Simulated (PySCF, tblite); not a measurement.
# PH₃O₄: metal-cation adducts, part 3 of 4

tblite 0.8.0 and PySCF 2.14.0. Atoms count from 0. The steps go on from the part before.

## (17) Single point (GaH3O4P+): wB97X-D3(BJ)/def2-TZVP

Geometry: PBE0-D3(BJ)/def2-SVP.

The job: settings as JSON, then the geometry in Å.

```
{"job": {"kind": "sp", "xc": "wB97X", "basis": "def2-TZVP", "d3": "d3bj", "grid": 2}, "charge": 1, "multiplicity": 1}
O     -1.132437     1.118961     0.576755
P     -0.109905     0.103780     0.075498
O     -0.710860    -0.919916    -0.952136
O      1.107937     0.772759    -0.654750
O      0.508656    -0.765745     1.227152
H     -1.093218    -0.576099    -1.773239
H      1.644871     1.412223    -0.163467
H     -0.084768    -1.319832     1.755673
Ga    -2.476055     2.433263     1.248311
```

The program printed:

```text
coarse grid: 41968 points
cycle   1  E = -2568.7653927800  dE =  9.210e-01  |g| = 1.266e+00  |ddm| = 2.508e+00
cycle   2  E = -2568.7746061143  dE = -9.213e-03  |g| = 1.331e+00  |ddm| = 1.238e+00
cycle   3  E = -2569.0110886761  dE = -2.365e-01  |g| = 9.231e-02  |ddm| = 5.925e-01
cycle   4  E = -2569.0120615822  dE = -9.729e-04  |g| = 5.948e-02  |ddm| = 7.748e-02
cycle   5  E = -2569.0126567814  dE = -5.952e-04  |g| = 8.784e-03  |ddm| = 3.626e-02
cycle   6  E = -2569.0126747789  dE = -1.800e-05  |g| = 2.027e-03  |ddm| = 1.139e-02
cycle   7  E = -2569.0126754829  dE = -7.039e-07  |g| = 1.317e-03  |ddm| = 3.110e-03
final grid: 86168 points
cycle   8  E = -2569.0126013508  dE = -8.447e-08  |g| = 1.445e-03  |ddm| = 1.466e-03
cycle   9  E = -2569.0126013132  dE =  3.767e-08  |g| = 1.618e-03  |ddm| = 1.300e-03
cycle  10  E = -2569.0126015502  dE = -2.370e-07  |g| = 5.906e-05  |ddm| = 6.479e-04
cycle  11  E = -2569.0126015510  dE = -8.590e-10  |g| = 3.210e-05  |ddm| = 6.302e-05
converged SCF energy = -2569.0126015510
```

It took 27 s on 1 thread of Arm Neoverse N1, shared host; peak memory 0.98 GiB.

## (18) Relaxing the molecule with GFN2-xTB

This step treats GaH₃O₄P+, `O=P(O)(O)O.[Ga+]`.

The job: settings as JSON, then the geometry in Å.

```
{"job": {"kind": "relax", "xc": "GFN2-xTB", "basis": "xTB"}, "charge": 1, "multiplicity": 1}
O     -1.075200     1.061200     0.545000
P     -0.105200     0.111800     0.023900
O     -0.603900    -0.962100    -1.034300
O      1.181300     0.745100    -0.709900
O      0.586300    -0.857300     1.149200
H     -1.324300    -0.562900    -1.592900
H      1.413200     1.590000    -0.311500
H     -0.033300    -1.088500     1.828700
Ga    -0.128000    -2.720800    -1.791300
```

The program printed:

```text
step      E/eV     max force
  0    -579.20573    4.315
  1    -579.48471    1.351
  2    -579.54523    0.991
  3    -579.57359    0.766
  4    -579.60465    0.777
  5    -579.65335    0.725
  6    -579.67647    0.502
  7    -579.69851    0.430
  8    -579.71146    0.418
  9    -579.72476    0.397
 10    -579.73687    0.454
 11    -579.75463    0.515
 12    -579.78005    0.865
 13    -579.81416    1.180
 14    -579.85862    1.180
 15    -579.91928    1.119
 16    -579.91968    1.793
 17    -579.99188    0.897
 18    -580.02224    0.747
 19    -580.10152    0.679
 20    -580.17396    0.523
 21    -580.20095    0.558
 22    -580.21192    0.344
 23    -580.22377    0.389
 24    -580.23757    0.288
 25    -580.24962    0.316
 26    -580.25568    0.344
 27    -580.26286    0.262
 28    -580.26565    0.142
 29    -580.26788    0.164
 30    -580.27059    0.196
 31    -580.27565    0.332
 32    -580.28212    0.359
 33    -580.28872    0.301
 34    -580.29510    0.262
 35    -580.30303    0.405
 36    -580.31632    0.680
 37    -580.33701    0.873
 38    -580.35548    0.715
 39    -580.36710    0.206
 40    -580.36861    0.157
 41    -580.37010    0.132
 42    -580.37198    0.111
 43    -580.37358    0.107
 44    -580.37468    0.108
 45    -580.37667    0.122
 46    -580.37930    0.127
 47    -580.38197    0.122
 48    -580.38395    0.129
 49    -580.38509    0.102
 50    -580.38587    0.081
 51    -580.38657    0.065
 52    -580.38698    0.050
 53    -580.38730    0.092
 54    -580.38764    0.074
 55    -580.38824    0.055
 56    -580.38838    0.033
 57    -580.38847    0.032
 58    -580.38854    0.025
 59    -580.38863    0.031
 60    -580.38870    0.025
 61    -580.38872    0.010
 62    -580.38873    0.006
```

Relaxation path: (not every step is listed)

```tsv
step	energy from step 0 (eV)	largest force (eV/Å)
0	0.0000	4.3150
1	-0.2790	1.3510
2	-0.3395	0.9906
3	-0.3679	0.7656
4	-0.3989	0.7773
5	-0.4476	0.7252
6	-0.4707	0.5019
7	-0.4928	0.4304
8	-0.5057	0.4184
12	-0.5743	0.8651
16	-0.7139	1.7928
20	-0.9682	0.5235
24	-1.0318	0.2879
28	-1.0599	0.1419
32	-1.0764	0.3588
36	-1.1106	0.6796
40	-1.1629	0.1574
44	-1.1689	0.1082
48	-1.1782	0.1294
52	-1.1812	0.0505
56	-1.1826	0.0330
57	-1.1827	0.0320
58	-1.1828	0.0250
59	-1.1829	0.0311
60	-1.1830	0.0248
61	-1.1830	0.0101
62	-1.1830	0.0061
```

Close pairs (by a distance rule), those that changed most:

```tsv
bond	before (Å)	after (Å)	change (Å)
O2–Ga8	1.973	2.517	+0.544
P1–O4	1.638	1.602	-0.036
O2–H5	0.995	0.963	-0.033
O4–H7	0.948	0.963	+0.014
P1–O2	1.588	1.602	+0.014
O0–P1	1.454	1.440	-0.014
P1–O3	1.611	1.602	-0.009
O3–H6	0.962	0.963	+0.000
```

The final coordinates are the input of the step that follows.

## (19) Infrared spectrum with GFN2-xTB

The job: settings as JSON, then the geometry in Å.

```
{"job": {"kind": "ir", "xc": "GFN2-xTB", "basis": "xTB"}, "charge": 1, "multiplicity": 1}
O     -0.856080     1.194284     0.658304
P     -0.222661     0.077217     0.006902
O     -0.983923    -0.653741    -1.198557
O      1.194882     0.294358    -0.707612
O      0.147027    -1.220011     0.872064
H     -1.842895    -0.270206    -1.402716
H      1.533500     1.192353    -0.631978
H     -0.096902    -1.148574     1.800521
Ga     1.038010    -2.149262    -1.290006
```

The program printed:

```text
mode    cm-1     km/mol
  1     107.9      0.36
  2     108.2      0.36
  3     188.7     31.54
  4     234.9      0.01
  5     289.0      3.52
  6     290.0      2.95
  7     375.9    178.41
  8     376.6    178.09
  9     406.3     23.36
 10     418.0    137.01
 11     418.0    136.62
 12     772.0      7.67
 13     803.8    318.27
 14     804.6    318.73
 15     910.2    109.77
 16     910.3    110.27
 17     976.4    320.31
 18    1363.0    476.33
 19    3512.3    135.95
 20    3513.0    135.46
 21    3519.8     72.37
ZPE 121.414  H(298)-E 145.352  G(298)-E 37.561 kJ/mol  S 361.53 J/(mol K)
```

The strongest bands and the atoms that carry them (share of the mass-weighted mode):

```tsv
cm⁻¹	km/mol	atoms
376	178.4	H5 51 %, H7 37 %
377	178.1	H6 58 %, H7 23 %
418	137.0	O3 24 %, P1 20 %, O0 18 %, O2 17 %
418	136.6	O4 22 %, O2 21 %, P1 20 %, O0 18 %
804	318.3	P1 43 %, O4 33 %, O3 12 %
805	318.7	P1 43 %, O2 28 %, O3 21 %
976	320.3	H6 24 %, H5 24 %, H7 24 %
1363	476.3	O0 57 %, P1 40 %
```

## (20) Relaxing the molecule at PBE0-D3(BJ)/def2-SVP

This step treats GaH3O4P+, `O=P(O)(O)O.[Ga+]`.

Settings changed since step 19:

```diff
@@ -1,2 +1,2 @@
-{"job": {"kind": "ir", "xc": "GFN2-xTB", "basis": "xTB"}, "charge": 1, "multiplicity": 1}
+{"job": {"xc": "PBE0", "basis": "def2-SVP", "d3": "d3bj", "grid": 1, "kind": "geom"}, "charge": 1, "multiplicity": 1}
 O     -0.856080     1.194284     0.658304
```

The program printed:

```text
step   0  E = -2567.49557512  max force = 0.021115
step   1  E = -2567.50120694  max force = 0.011314
step   2  E = -2567.50150831  max force = 0.001220
step   3  E = -2567.50151968  max force = 0.000347
optimisation converged
```

Wall time 46 s (1 thread of Arm Neoverse N1, shared host); peak memory 0.54 GiB.

Step by step:

```tsv
step	energy from step 0 (eV)	largest force component (eV/Å)
0	0.0000	1.0858
1	-0.1532	0.5818
2	-0.1615	0.0627
3	-0.1618	0.0178
```

Close pairs (by a distance rule), those that changed most:

```tsv
bond	before (Å)	after (Å)	change (Å)
O0–P1	1.440	1.458	+0.018
P1–O3	1.602	1.619	+0.016
P1–O2	1.602	1.618	+0.016
P1–O4	1.602	1.619	+0.016
O2–H5	0.963	0.970	+0.008
O4–H7	0.963	0.970	+0.008
O3–H6	0.963	0.970	+0.007
```

The final coordinates are the input of the step that follows.

```tsv
at the end point	value
point group (found at 0.08 Å tolerance)	C3v
rotational constants (GHz, main isotopes)	4.672, 1.097, 1.097
```

## (21) Single point (GaH3O4P+): wB97X-D3(BJ)/def2-TZVP

Geometry: PBE0-D3(BJ)/def2-SVP.

The job: settings as JSON, then the geometry in Å.

```
{"job": {"kind": "sp", "xc": "wB97X", "basis": "def2-TZVP", "d3": "d3bj", "grid": 2}, "charge": 1, "multiplicity": 1}
O     -0.898456     1.263463     0.693943
P     -0.254069     0.132461     0.038262
O     -0.987810    -0.636264    -1.182457
O      1.175940     0.315844    -0.697471
O      0.135905    -1.192274     0.882573
H     -1.857897    -0.302166    -1.451924
H      1.588324     1.192297    -0.643009
H     -0.088812    -1.193397     1.826326
Ga     1.104317    -2.256973    -1.361707
```

The program printed:

```text
coarse grid: 41968 points
cycle   1  E = -2568.7059710040  dE =  8.506e-01  |g| = 1.300e+00  |ddm| = 2.476e+00
cycle   2  E = -2568.6632473301  dE =  4.272e-02  |g| = 1.485e+00  |ddm| = 1.496e+00
cycle   3  E = -2568.9754714006  dE = -3.122e-01  |g| = 1.453e-01  |ddm| = 7.516e-01
cycle   4  E = -2568.9783600684  dE = -2.889e-03  |g| = 7.219e-02  |ddm| = 1.057e-01
cycle   5  E = -2568.9792356801  dE = -8.756e-04  |g| = 5.575e-03  |ddm| = 4.856e-02
cycle   6  E = -2568.9792465536  dE = -1.087e-05  |g| = 2.740e-03  |ddm| = 1.082e-02
cycle   7  E = -2568.9792475146  dE = -9.610e-07  |g| = 1.121e-03  |ddm| = 2.730e-03
final grid: 86168 points
cycle   8  E = -2568.9792351495  dE = -1.331e-07  |g| = 1.165e-03  |ddm| = 1.235e-03
cycle   9  E = -2568.9792351342  dE =  1.530e-08  |g| = 1.275e-03  |ddm| = 1.052e-03
cycle  10  E = -2568.9792352882  dE = -1.540e-07  |g| = 5.447e-05  |ddm| = 5.215e-04
cycle  11  E = -2568.9792352887  dE = -5.839e-10  |g| = 3.052e-05  |ddm| = 5.427e-05
converged SCF energy = -2568.9792352887
```

It took 28 s on 1 thread of Arm Neoverse N1, shared host; peak memory 1 GiB.

## (22) Optimising the geometry with GFN2-xTB

This step treats H3NaO4P+, `O=P(O)(O)O.[Na+]`.

The job: settings as JSON, then the geometry in Å.

```
{"job": {"kind": "relax", "xc": "GFN2-xTB", "basis": "xTB"}, "charge": 1, "multiplicity": 1}
O     -1.075200     1.061200     0.545000
P     -0.105200     0.111800     0.023900
O     -0.603900    -0.962100    -1.034300
O      1.181300     0.745100    -0.709900
O      0.586300    -0.857300     1.149200
H     -1.324300    -0.562900    -1.592900
H      1.413200     1.590000    -0.311500
H     -0.033300    -1.088500     1.828700
Na    -2.703700     2.499300     1.660500
```

The program printed:

```text
step      E/eV     max force
  0    -552.91625    4.602
  1    -553.10078    2.001
  2    -553.16077    0.753
  3    -553.19220    0.751
  4    -553.22027    1.134
  5    -553.38507    2.540
  6    -553.50189    2.700
  7    -553.58855    1.178
  8    -553.62137    0.945
  9    -553.64384    0.282
 10    -553.64738    0.251
 11    -553.65863    0.432
 12    -553.66642    0.410
 13    -553.67308    0.262
 14    -553.67633    0.173
 15    -553.67954    0.251
 16    -553.68528    0.321
 17    -553.69112    0.349
 18    -553.69603    0.251
 19    -553.70136    0.228
 20    -553.70707    0.324
 21    -553.71182    0.493
 22    -553.71712    0.283
 23    -553.72174    0.215
 24    -553.72732    0.287
 25    -553.73355    0.342
 26    -553.73801    0.129
 27    -553.72647    0.700
 28    -553.73961    0.085
 29    -553.74010    0.059
 30    -553.74078    0.123
 31    -553.74110    0.075
 32    -553.74155    0.040
 33    -553.74168    0.042
 34    -553.74186    0.047
 35    -553.74209    0.052
 36    -553.74238    0.048
 37    -553.74256    0.037
 38    -553.74266    0.028
 39    -553.74276    0.033
 40    -553.74297    0.043
 41    -553.74347    0.090
 42    -553.74207    0.457
 43    -553.74568    0.185
 44    -553.74946    0.214
 45    -553.73710    0.477
 46    -553.74656    1.085
 47    -553.74874    0.723
 48    -553.75944    0.433
 49    -553.46023    3.090
 50    -553.76380    0.205
 51    -553.76666    0.362
 52    -553.77047    0.440
 53    -553.77324    0.515
 54    -553.77444    0.489
 55    -553.77885    0.394
 56    -553.78000    0.472
 57    -553.78140    0.521
 58    -553.78543    0.609
 59    -553.79369    0.710
 60    -553.81017    0.829
 61    -553.84141    0.689
 62    -553.86979    1.579
 63    -553.83287    1.507
 64    -553.81700    3.058
 65    -553.88394    1.002
 66    -553.92272    0.349
 67    -553.92411    0.631
 68    -553.93520    0.188
 69    -553.93863    0.159
 70    -553.94533    0.189
 71    -553.94720    0.205
 72    -553.94977    0.226
 73    -553.95213    0.303
 74    -553.95525    0.235
 75    -553.96048    0.231
 76    -553.96184    0.199
 77    -553.96308    0.122
 78    -553.96424    0.119
 79    -553.96551    0.158
 80    -553.96669    0.173
 81    -553.96785    0.129
 82    -553.96881    0.094
 83    -553.96975    0.089
 84    -553.97095    0.106
 85    -553.97241    0.144
 86    -553.97361    0.132
 87    -553.97423    0.119
 88    -553.97464    0.144
 89    -553.97517    0.061
 90    -553.97556    0.040
 91    -553.97581    0.031
 92    -553.97598    0.039
 93    -553.97606    0.048
 94    -553.97613    0.046
 95    -553.97621    0.048
 96    -553.97638    0.050
 97    -553.97660    0.081
 98    -553.97695    0.129
 99    -553.97750    0.154
100    -553.97804    0.121
101    -553.97837    0.068
102    -553.97862    0.045
103    -553.97873    0.031
104    -553.97876    0.017
105    -553.97877    0.005
```

Step by step: (not every step is listed)

```tsv
step	energy from step 0 (eV)	largest force (eV/Å)
0	0.0000	4.6023
1	-0.1845	2.0007
2	-0.2445	0.7529
3	-0.2759	0.7506
4	-0.3040	1.1338
5	-0.4688	2.5404
6	-0.5856	2.6999
7	-0.6723	1.1776
8	-0.7051	0.9446
17	-0.7749	0.3489
26	-0.8218	0.1290
35	-0.8258	0.0525
44	-0.8332	0.2137
53	-0.8570	0.5146
62	-0.9535	1.5789
71	-1.0309	0.2050
80	-1.0504	0.1730
89	-1.0589	0.0612
98	-1.0607	0.1289
100	-1.0618	0.1209
101	-1.0621	0.0679
102	-1.0624	0.0455
103	-1.0625	0.0309
104	-1.0625	0.0175
105	-1.0625	0.0047
```

Distances of close pairs at the start and the end, largest changes first:

```tsv
bond	before (Å)	after (Å)	change (Å)
P1–Na8	3.890	2.815	-1.074
O0–Na8	2.442	1.901	-0.541
P1–O4	1.638	1.580	-0.058
P1–O3	1.611	1.571	-0.040
O2–H5	0.995	0.959	-0.037
P1–O2	1.588	1.566	-0.022
O0–P1	1.454	1.475	+0.021
O4–H7	0.948	0.962	+0.014
```

The end geometry stands in the next job.

## (23) Harmonic vibrations with GFN2-xTB

The job: settings as JSON, then the geometry in Å.

```
{"job": {"kind": "ir", "xc": "GFN2-xTB", "basis": "xTB"}, "charge": 1, "multiplicity": 1}
O     -1.012073     1.626096     0.223292
P     -0.296407     0.345192     0.069344
O     -1.036745    -0.767639    -0.747326
O      1.137269     0.445472    -0.564652
O     -0.170367    -0.308575     1.502307
H     -1.065425    -0.650832    -1.698345
H      1.542190     1.313908    -0.549193
H      0.279866    -1.159206     1.504178
Na    -2.043063     1.692055     1.819094
```

The program printed:

```text
mode    cm-1     km/mol
  1      51.8     15.70
  2     101.7     21.91
  3     200.3    132.90
  4     261.4     77.48
  5     273.3     26.47
  6     305.4    118.00
  7     365.7     13.23
  8     399.9     11.30
  9     414.8     20.23
 10     451.8    283.83
 11     460.8     96.71
 12     810.5     17.99
 13     834.6     46.47
 14     864.8    193.36
 15     871.9     50.81
 16     924.9    458.63
 17     942.0    604.92
 18    1220.2    492.91
 19    3511.5     97.57
 20    3571.3    116.25
 21    3577.0    114.39
ZPE 122.112  H(298)-E 145.954  G(298)-E 37.835 kJ/mol  S 362.63 J/(mol K)
```

Which atoms move in the most intense modes:

```tsv
cm⁻¹	km/mol	atoms
200	132.9	H6 34 %, H5 27 %, O3 18 %
305	118.0	O2 23 %, H7 14 %, Na8 14 %, O4 13 %
452	283.8	O4 29 %, H7 22 %, O2 13 %, P1 12 %
865	193.4	H6 48 %, O3 34 %
925	458.6	O2 36 %, P1 35 %
942	604.9	H7 32 %, O4 25 %, P1 24 %
1220	492.9	O0 57 %, P1 40 %
3571	116.2	H5 81 %, H6 13 %
```

## (24) Optimising the geometry at PBE0-D3(BJ)/def2-SVP

This step treats H3NaO4P+, `O=P(O)(O)O.[Na+]`.

Settings changed since step 23:

```diff
@@ -1,2 +1,2 @@
-{"job": {"kind": "ir", "xc": "GFN2-xTB", "basis": "xTB"}, "charge": 1, "multiplicity": 1}
+{"job": {"xc": "PBE0", "basis": "def2-SVP", "d3": "d3bj", "grid": 1, "kind": "geom"}, "charge": 1, "multiplicity": 1}
 O     -1.012073     1.626096     0.223292
```

The program printed:

```text
step   0  E = -805.34862996  max force = 0.041505
step   1  E = -805.36134102  max force = 0.001798
step   2  E = -805.36193783  max force = 0.002527
step   3  E = -805.36284893  max force = 0.001808
step   4  E = -805.36313481  max force = 0.001828
step   5  E = -805.36366119  max force = 0.003359
step   6  E = -805.36377210  max force = 0.003018
step   7  E = -805.36389477  max force = 0.002196
step   8  E = -805.36402243  max force = 0.001340
step   9  E = -805.36408431  max force = 0.000948
step  10  E = -805.36417967  max force = 0.000776
step  11  E = -805.36421110  max force = 0.000825
step  12  E = -805.36425330  max force = 0.000817
step  13  E = -805.36428183  max force = 0.000495
step  14  E = -805.36429188  max force = 0.000257
optimisation converged
```

Run time: 1.8 min. Hardware: 1 thread of Arm Neoverse N1, shared host; peak memory 0.45 GiB.

Along the way:

```tsv
step	energy from step 0 (eV)	largest force component (eV/Å)
0	0.0000	2.1343
1	-0.3459	0.0925
2	-0.3621	0.1299
3	-0.3869	0.0930
4	-0.3947	0.0940
5	-0.4090	0.1727
6	-0.4120	0.1552
7	-0.4154	0.1129
8	-0.4189	0.0689
9	-0.4205	0.0487
10	-0.4231	0.0399
11	-0.4240	0.0424
12	-0.4251	0.0420
13	-0.4259	0.0255
14	-0.4262	0.0132
```

Distances of close pairs at the start and the end, largest changes first:

```tsv
bond	before (Å)	after (Å)	change (Å)
P1–Na8	2.815	3.493	+0.677
O0–Na8	1.901	2.095	+0.194
P1–O3	1.571	1.591	+0.020
O0–P1	1.475	1.495	+0.019
P1–O2	1.566	1.583	+0.017
O2–H5	0.959	0.968	+0.010
O3–H6	0.958	0.967	+0.009
O4–H7	0.962	0.969	+0.006
```

The end geometry stands in the next job.

```tsv
at the end point	value
point group (found at 0.08 Å tolerance)	C1
rotational constants (GHz, main isotopes)	4.496, 1.448, 1.422
```

(Continued in part 4 of 4.)
